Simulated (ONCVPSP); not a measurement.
**An ONCV potential for boron, from input to tests**

Do these settings give a usable potential? It is generated, then checked for transferability, scattering, ghosts and hardness.

Program: ONCVPSP 4.0.1.1 (patched build). Reference atom: LDA (Perdew-Wang 92), scalar-relativistic, spherical and spin-unpolarised. All values are calculated.

### 1 Settings

The settings as typed:

- element: boron (B, Z = 5)
- type: optimised norm-conserving Vanderbilt (ONCV)
- frozen core: [He]
- valence charge: 3
- reference configuration: 2s2 2p1
- partial waves: 2s: rc 1.00 bohr, ncon 3, nbas 7, qcut 7.7 1/bohr, 2 projectors, debl 1.7 Ha; 2p: rc 1.90 bohr, ncon 4, nbas 9, qcut 5.3 1/bohr, 2 projectors, debl 1.7 Ha; d scattering state at 0.26 Ha: rc 1.55 bohr, ncon 4, nbas 8, qcut 6 1/bohr, 3 projectors, debl 2.7 Ha
- local potential: polynomial inside 1.00 bohr (lpopt 4, dvloc0 -1 Ha)
- core correction: polynomial model core, fcfact 0.65

The outer shells as boxes (Hund's rule for the drawing; the calculation is spin-unpolarised):

```
[He] core
2s [↑↓]
2p [↑ ][  ][  ]
```

An earlier all-electron run gives the scale for the radii.

All-electron outer shells of the reference configuration (LDA (PZ), scalar-relativistic, ld1.x):

```tsv
shell	level (eV)	outermost node (bohr)	outermost maximum (bohr)
1s	-178.66	–	0.21
2s	-9.39	0.46	1.52
2p	-3.72	–	1.55
```

### 2 Generating the potential

B.dat

```
# ATOM AND REFERENCE CONFIGURATION
# atsym  z   nc   nv     iexc    psfile
  B 5.00    1    2  -001012      upf
#
#   n    l    f
    1    0    2.00
    2    0    2.00
    2    1    1.00
#
# PSEUDOPOTENTIAL AND OPTIMIZATION
# lmax
    2
#
#   l,   rc,      ep,       ncon, nbas, qcut
    0    1.00    0.00    3    7    7.70
    1    1.90    0.00    4    9    5.30
    2    1.55    0.26    4    8    6.00
#
# LOCAL POTENTIAL
# lloc, lpopt,  rc(5),   dvloc0
    4    4    1.00   -1.00
#
# VANDERBILT-KLEINMAN-BYLANDER PROJECTORs
# l, nproj, debl
    0    2    1.70
    1    2    1.70
    2    3    2.70
#
# MODEL CORE CHARGE
# icmod, fcfact, rcfact
    1    0.65    0.00
#
# LOG DERIVATIVE ANALYSIS
# epsh1, epsh2, depsh
   -2.00    5.00    0.02
#
# OUTPUT GRID
# rlmax, drl
    6.00    0.01
#
# TEST CONFIGURATIONS
# ncnf
    4
# nvcnf
#   n    l    f
    2
    2    0    2.00
    2    1    0.00
#
    2
    2    0    1.00
    2    1    0.00
#
    2
    2    0    2.00
    2    1    0.50
#
    2
    2    0    1.00
    2    1    1.00
#
```

Started as:

```console
$ oncvpsp.x < B.dat > B.out
```

Output in B.out (without the consistency checks and plot data):

```text
ONCVPSP  (Optimized Norm-Conservinng Vanderbilt PSeudopotential)
scalar-relativistic version 4.0.1.1, modified

#   n    l    f        energy (Ha)
    1    0    2.00    -6.5660007E+00
    2    0    2.00    -3.4484330E-01
    2    1    1.00    -1.3653230E-01

Reference configufation results
  iterations    21
  all-electron total energy (Ha)   -2.43506168D+01

Begin loop to  construct optimized pseudo wave functions
and semi-local pseudopoentials for all angular momenta

   Wellstate for l =  0  n =  3
     eigenvalue =   1.3552
     asymptotic potential =   1.8552
     half-point radius =  2.6296

Calculating optimized projector #   1

 for l=   0

    Fraction of norm inside rc  0.098876
    Optimizing pswf for qcut=   7.69 a_B^-1,  ecut=  29.53 Ha
    Residual kinetic energy error=  1.38D-04 Ha

    Energy error per electron        Cutoff
         Ha          eV             Ha
         0.01000     0.27211        6.90
         0.00100     0.02721       11.83
         0.00010     0.00272      100.95
         0.00001     0.00027      259.30

Calculating optimized projector #   2

 for l=   0

    Fraction of norm inside rc  0.096397
    Optimizing pswf for qcut=   7.69 a_B^-1,  ecut=  29.53 Ha
    Residual kinetic energy error=  3.56D-03 Ha

    Energy error per electron        Cutoff
         Ha          eV             Ha
         0.01000     0.27211       19.56
         0.00100     0.02721       65.61
         0.00010     0.00272      211.58
         0.00001     0.00027      243.75

   Wellstate for l =  1  n =  4
     eigenvalue =   1.5635
     asymptotic potential =   2.0635
     half-point radius =  4.2295

Calculating optimized projector #   1

 for l=   1

    Fraction of norm inside rc  0.449506
    Optimizing pswf for qcut=   5.31 a_B^-1,  ecut=  14.09 Ha
    Residual kinetic energy error=  7.32D-05 Ha

    Energy error per electron        Cutoff
         Ha          eV             Ha
         0.01000     0.27211        7.48
         0.00100     0.02721       10.80
         0.00010     0.00272       13.99
         0.00001     0.00027       60.69

Calculating optimized projector #   2

 for l=   1

    Fraction of norm inside rc  0.145254
    Optimizing pswf for qcut=   5.31 a_B^-1,  ecut=  14.09 Ha
    Residual kinetic energy error=  9.77D-04 Ha

    Energy error per electron        Cutoff
         Ha          eV             Ha
         0.01000     0.27211       10.46
         0.00100     0.02721       14.13
         0.00010     0.00272       38.33
         0.00001     0.00027       90.90

   Wellstate for l =  2  n =  3
     eigenvalue =   0.2600
     asymptotic potential =   0.7600
     half-point radius =  7.0236

   Wellstate for l =  2  n =  4
     eigenvalue =   2.9600
     asymptotic potential =   3.4600
     half-point radius =  2.6938

   Wellstate for l =  2  n =  5
     eigenvalue =   5.6600
     asymptotic potential =   6.1600
     half-point radius =  2.6988

Calculating optimized projector #   1

 for l=   2

    Fraction of norm inside rc  0.011048
    Optimizing pswf for qcut=   5.99 a_B^-1,  ecut=  17.95 Ha
    Residual kinetic energy error=  1.41D-06 Ha

    Energy error per electron        Cutoff
         Ha          eV             Ha
         0.01000     0.27211        1.45
         0.00100     0.02721        3.93
         0.00010     0.00272        8.41
         0.00001     0.00027       13.60

Calculating optimized projector #   2

 for l=   2

    Fraction of norm inside rc  0.263624
    Optimizing pswf for qcut=   5.99 a_B^-1,  ecut=  17.95 Ha
    Residual kinetic energy error=  9.64D-04 Ha

    Energy error per electron        Cutoff
         Ha          eV             Ha
         0.01000     0.27211       10.03
         0.00100     0.02721       17.85
         0.00010     0.00272       24.25
         0.00001     0.00027       68.47

Calculating optimized projector #   3

 for l=   2

    Fraction of norm inside rc  0.147969
    Optimizing pswf for qcut=   5.99 a_B^-1,  ecut=  17.95 Ha
    Residual kinetic energy error=  4.34D-03 Ha

    Energy error per electron        Cutoff
         Ha          eV             Ha
         0.01000     0.27211       14.36
         0.00100     0.02721       23.33
         0.00010     0.00272       39.66
         0.00001     0.00027      108.08

Construct Vanderbilt / Kleinmman-Bylander projectors

B matrix Hermiticity error, ll=   0
   1   2    4.6103E-05

  Orthonormal projector coefficients -2.1783E+01  3.4517E+00

B matrix Hermiticity error, ll=   1
   1   2   -3.2665E-05

  Orthonormal projector coefficients -1.4586E+00 -9.0246E-01

B matrix Hermiticity error, ll=   2
   1   2    1.8719E-05
   1   3   -2.9463E-05
   2   3    1.3532E-04

  Orthonormal projector coefficients  2.6917E+00 -1.9704E+00 -1.0134E+00

Model core correction analysis
  based on d2Exc/dn_idn_j

d2excae - all-electron derivatives

   -3.166883D-02   -2.494441D-02
   -2.494931D-02   -2.091087D-02

d2excps - pseudofunction derivatives with no core correction

   -3.389169D-02   -2.829123D-02
   -2.829547D-02   -2.405633D-02

rms 2nd derivative error    3.050943E-03

Polynomial model core charge

d2excps - pseudofunction derivatives with core correction

   -3.172606D-02   -2.606377D-02
   -2.606816D-02   -2.171955D-02

rms 2nd derivative error    8.891079E-04

Pseudoatom total energy   -2.594335

Diagnostic tests using Vanderbilt-Kleinman-Bylander pseudopotentials
  1 or more projectors used as specified by nproj input data

   l    rcore       rmatch      e in        delta e   norm test  slope test

   0   1.0028271   1.0332751  -0.3448433  -0.0000650   0.9998577   1.0001911
   0   1.0028271   1.0332751   1.3551567  -0.0002095   1.0000263   1.0000263

   1   1.9019978   1.9597466  -0.1365323  -0.0000005   1.0000098   1.0000171
   1   1.9019978   1.9597466   1.5634677   0.0000102   1.0000659   1.0000659

   2   1.5519534   1.5990740   0.2600000   0.0000093   1.0000423   1.0000423
   2   1.5519534   1.5990740   2.9600000   0.0000282   1.0001049   1.0001049
   2   1.5519534   1.5990740   5.6600000   0.0000159   1.0001892   1.0001892

 Testing for bound ghosts
   n   l    E NL Schr. Eq   E Basis Diag.   E Cutoff

       0                       -5.121232    257.82  WARNING - GHOST(-)
   1   0       -0.344908       -0.184313    257.82

   2   1       -0.136533       -0.126691    108.88

 Testing for highly-localized positive-energy ghosts
       l    <radius>/rc     E Basis Diag.   E Cutoff

Test configuration 0

   n   l     f        eae           eps        diff
   1   0  2.0000   -6.56600070
   2   0  2.0000   -0.34484330   -0.34490826   -6.50D-05
   2   1  1.0000   -0.13653230   -0.13653283   -5.35D-07

    Total energies and differences
      AE_ref= -2.43506168D+01  AE_tst= -2.43506168D+01  dif=  0.00D+00
      PS_ref= -2.59433512D+00  PS_tst= -2.59433512D+00  dif= -4.44D-16
      PSP excitation error=  4.44D-16

Test configuration 1

   n   l     f        eae           eps        diff
   1   0  2.0000   -7.04581955
   2   0  2.0000   -0.71333637   -0.71241434    9.22D-04

    Total energies and differences
      AE_ref= -2.43506168D+01  AE_tst= -2.40448129D+01  dif=  3.06D-01
      PS_ref= -2.59433512D+00  PS_tst= -2.28913589D+00  dif=  3.05D-01
      PSP excitation error=  6.05D-04

Test configuration 2

   n   l     f        eae           eps        diff
   1   0  2.0000   -7.68536116
   2   0  1.0000   -1.15148323   -1.14849822    2.99D-03

    Total energies and differences
      AE_ref= -2.43506168D+01  AE_tst= -2.31151283D+01  dif=  1.24D+00
      PS_ref= -2.59433512D+00  PS_tst= -1.36123903D+00  dif=  1.23D+00
      PSP excitation error=  2.39D-03

Test configuration 3

   n   l     f        eae           eps        diff
   1   0  2.0000   -6.78118468
   2   0  2.0000   -0.51641746   -0.51629589    1.22D-04
   2   1  0.5000   -0.30098290   -0.30053105    4.52D-04

    Total energies and differences
      AE_ref= -2.43506168D+01  AE_tst= -2.42425643D+01  dif=  1.08D-01
      PS_ref= -2.59433512D+00  PS_tst= -2.48636603D+00  dif=  1.08D-01
      PSP excitation error=  8.34D-05

Test configuration 4

   n   l     f        eae           eps        diff
   1   0  2.0000   -7.05521992
   2   0  1.0000   -0.71625183   -0.71648148   -2.30D-04
   2   1  1.0000   -0.49738518   -0.49704458    3.41D-04

    Total energies and differences
      AE_ref= -2.43506168D+01  AE_tst= -2.38259608D+01  dif=  5.25D-01
      PS_ref= -2.59433512D+00  PS_tst= -2.06952523D+00  dif=  5.25D-01
      PSP excitation error= -1.54D-04
```

It took 5.1 s on 1 thread of Neoverse-N1, shared host.

All-electron and pseudo partial waves u(r) = r·R(r), from the program's wave files:

| r (bohr) | 2p AE | 2p PS | 2s AE | 2s PS |
| --- | --- | --- | --- | --- |
| 0.095 | 0.0251 | 0.0107 | -0.2636 | 0.0342 |
| 0.190 | 0.0812 | 0.0418 | -0.3060 | 0.0700 |
| 0.285 | 0.1499 | 0.0905 | -0.2380 | 0.1116 |
| 0.380 | 0.2214 | 0.1527 | -0.1195 | 0.1612 |
| 0.475 | 0.2902 | 0.2240 | 0.0161 | 0.2173 |
| 0.570 | 0.3535 | 0.2992 | 0.1509 | 0.2800 |
| 0.665 | 0.4099 | 0.3734 | 0.2753 | 0.3498 |
| 0.760 | 0.4590 | 0.4417 | 0.3849 | 0.4218 |
| 0.855 | 0.5009 | 0.5009 | 0.4779 | 0.4900 |
| 0.950 | 0.5358 | 0.5490 | 0.5543 | 0.5552 |
| 1.045 | 0.5641 | 0.5857 | 0.6149 | 0.6150 |
| 1.140 | 0.5862 | 0.6115 | 0.6610 | 0.6611 |
| 1.235 | 0.6028 | 0.6275 | 0.6941 | 0.6941 |
| 1.330 | 0.6143 | 0.6350 | 0.7158 | 0.7158 |
| 1.425 | 0.6214 | 0.6359 | 0.7276 | 0.7277 |
| 1.520 | 0.6246 | 0.6327 | 0.7312 | 0.7312 |
| 1.615 | 0.6244 | 0.6276 | 0.7278 | 0.7278 |
| 1.710 | 0.6212 | 0.6220 | 0.7187 | 0.7187 |
| 1.805 | 0.6156 | 0.6157 | 0.7050 | 0.7050 |
| 1.900 | 0.6079 | 0.6079 | 0.6876 | 0.6876 |
| 1.995 | 0.5984 | 0.5983 | 0.6673 | 0.6673 |
| 2.090 | 0.5874 | 0.5874 | 0.6449 | 0.6449 |
| 2.185 | 0.5752 | 0.5752 | 0.6209 | 0.6209 |
| 2.280 | 0.5621 | 0.5621 | 0.5959 | 0.5959 |
| 2.375 | 0.5482 | 0.5482 | 0.5702 | 0.5702 |
| 2.470 | 0.5337 | 0.5337 | 0.5443 | 0.5442 |

Densities times 4π (e/bohr³); a dash where the program caps the true core:

| r (bohr) | pseudo valence | true core | model core |
| --- | --- | --- | --- |
| 0.095 | 0.2717 | – | 13.03 |
| 0.285 | 0.4075 | – | 11.21 |
| 0.475 | 0.6411 | 9.769 | 6.176 |
| 0.665 | 0.8685 | 1.834 | 1.8 |
| 0.855 | 1 | 0.3578 | 0.3578 |
| 1.045 | 1.007 | 0.07202 | 0.07202 |
| 1.235 | 0.89 | 0.01485 | 0.01485 |
| 1.425 | 0.7207 | 0.003118 | 0.003118 |
| 1.615 | 0.5573 | 0.0006653 | 0.0006653 |
| 1.805 | 0.4214 | 0.0001433 | 0.0001433 |
| 1.995 | 0.3137 | 3.126e-05 | 3.126e-05 |
| 2.185 | 0.2308 | 6.869e-06 | 6.869e-06 |
| 2.375 | 0.1686 | 1.487e-06 | 1.487e-06 |

### 3 Transferability, from the output's test configurations

Energies count from the reference configuration 2s2 2p1; the error is all-electron less pseudo.

| valence configuration | charge | ΔE all-electron (eV) | error AE − PS (meV) |
| --- | --- | --- | --- |
| 2s2 2p0 | +1 | 8.321 | +16 |
| 2s1 2p0 | +2 | 33.619 | +65 |
| 2s2 2p0.5 | +0.5 | 2.940 | +2.3 |
| 2s1 2p1 | +1 | 14.277 | -4.2 |

### 4 Scattering by logarithmic derivatives

Taken from the files of the generation run. The phase is arctan(r·R′/R) of the radial function R, unwrapped, with energies in Ha. A pole is an energy at which the radial function vanishes at the test radius. The pseudo phase is shifted by a multiple of π to meet the all-electron one at the reference energy. Levels narrower than the energy grid can be missing from the poles. The last column is the largest difference on the grid between −0.5 and +0.5 Ha.

```tsv
channel	radius (bohr)	reference (Ha)	poles AE	poles PS	window around the reference with phases within 0.05 rad (Ha)	largest difference near zero (rad)
s	1.01	-0.34	none	none	the whole range	0.000
p	1.92	-0.14	0.67	0.67	the whole range	0.000
d	1.57	0.26	4.70	4.70	the whole range	0.000
```

Phases (rad) along the scan:

| E (Ha) | s AE | s PS | p AE | p PS |
| --- | --- | --- | --- | --- |
| -1.98 | 0.737 | 0.739 | 1.180 | 1.180 |
| -1.62 | 0.628 | 0.629 | 1.108 | 1.108 |
| -1.26 | 0.495 | 0.495 | 0.986 | 0.986 |
| -0.90 | 0.334 | 0.334 | 0.737 | 0.736 |
| -0.54 | 0.145 | 0.145 | 0.109 | 0.109 |
| -0.18 | -0.065 | -0.065 | -0.835 | -0.835 |
| 0.18 | -0.279 | -0.280 | -1.300 | -1.300 |
| 0.54 | -0.481 | -0.481 | -1.514 | -1.514 |
| 0.90 | -0.658 | -0.658 | -1.657 | -1.657 |
| 1.26 | -0.806 | -0.806 | -1.799 | -1.799 |
| 1.62 | -0.927 | -0.927 | -2.007 | -2.007 |
| 1.98 | -1.025 | -1.025 | -2.478 | -2.478 |
| 2.34 | -1.105 | -1.105 | -3.504 | -3.505 |
| 2.70 | -1.172 | -1.172 | -4.140 | -4.141 |
| 3.06 | -1.228 | -1.227 | -4.378 | -4.379 |
| 3.42 | -1.274 | -1.274 | -4.496 | -4.497 |
| 3.78 | -1.315 | -1.314 | -4.568 | -4.568 |
| 4.14 | -1.350 | -1.349 | -4.618 | -4.619 |
| 4.50 | -1.381 | -1.379 | -4.658 | -4.658 |
| 4.86 | -1.408 | -1.406 | -4.691 | -4.691 |

### 5 Plane-wave cutoff and ghosts

From the same output: the cutoffs (Ha) at which the residual kinetic energy of the hardest occupied pseudo-wave falls to 1 and 0.1 mHa per electron are 12 Ha and 101 Ha.

The program's own ghost test: GHOST(-) flagged for s at -139.4 eV; no localised positive-energy state flagged.

Cutoff (Ha) at which the first wave of each channel reaches a given error (Ha per electron):

| error | s | p | d |
| --- | --- | --- | --- |
| 1.0e-02 | 6.9 | 7.5 | 1.5 |
| 3.2e-03 | 9.5 | 9.2 | 2.5 |
| 1.0e-03 | 11.8 | 10.8 | 3.9 |
| 3.2e-04 | 14.7 | 12.2 | 6.0 |
| 1.0e-04 | 101.0 | 14.0 | 8.4 |
| 3.2e-05 | 189.5 | 21.9 | 10.9 |
| 1.0e-05 | 259.3 | 60.7 | 13.6 |

### 6 What came out

| quantity | value |
| --- | --- |
| cutoffs for 1 and 0.1 mHa per electron, occupied waves | 12 Ha and 101 Ha |
| bound ghosts | s at -139.36 eV |
| GHOST(+) flags | none at low energy |
| largest test error (AE − PS) | +65 meV, for 2s1 2p0 |
| largest phase difference near zero energy, channels read | 0.000 rad |
| rms error of d²Exc/dn², without and with the model core | 3.05 and 0.89 mHa |

It has a bound ghost (s), a state that the atom doesn't have, and that rules the file out. By total energies transferability is fair: the largest error is 65 meV on 33.6 eV, for 2s1 2p0. By its cutoff, 12 Ha for the looser tolerance, it is soft on the atom at that tolerance. The tighter tolerance needs 101 Ha, and converged work needs a cutoff nearer that. Near zero energy the phases of the channels with partial waves agree within 0.001 rad.
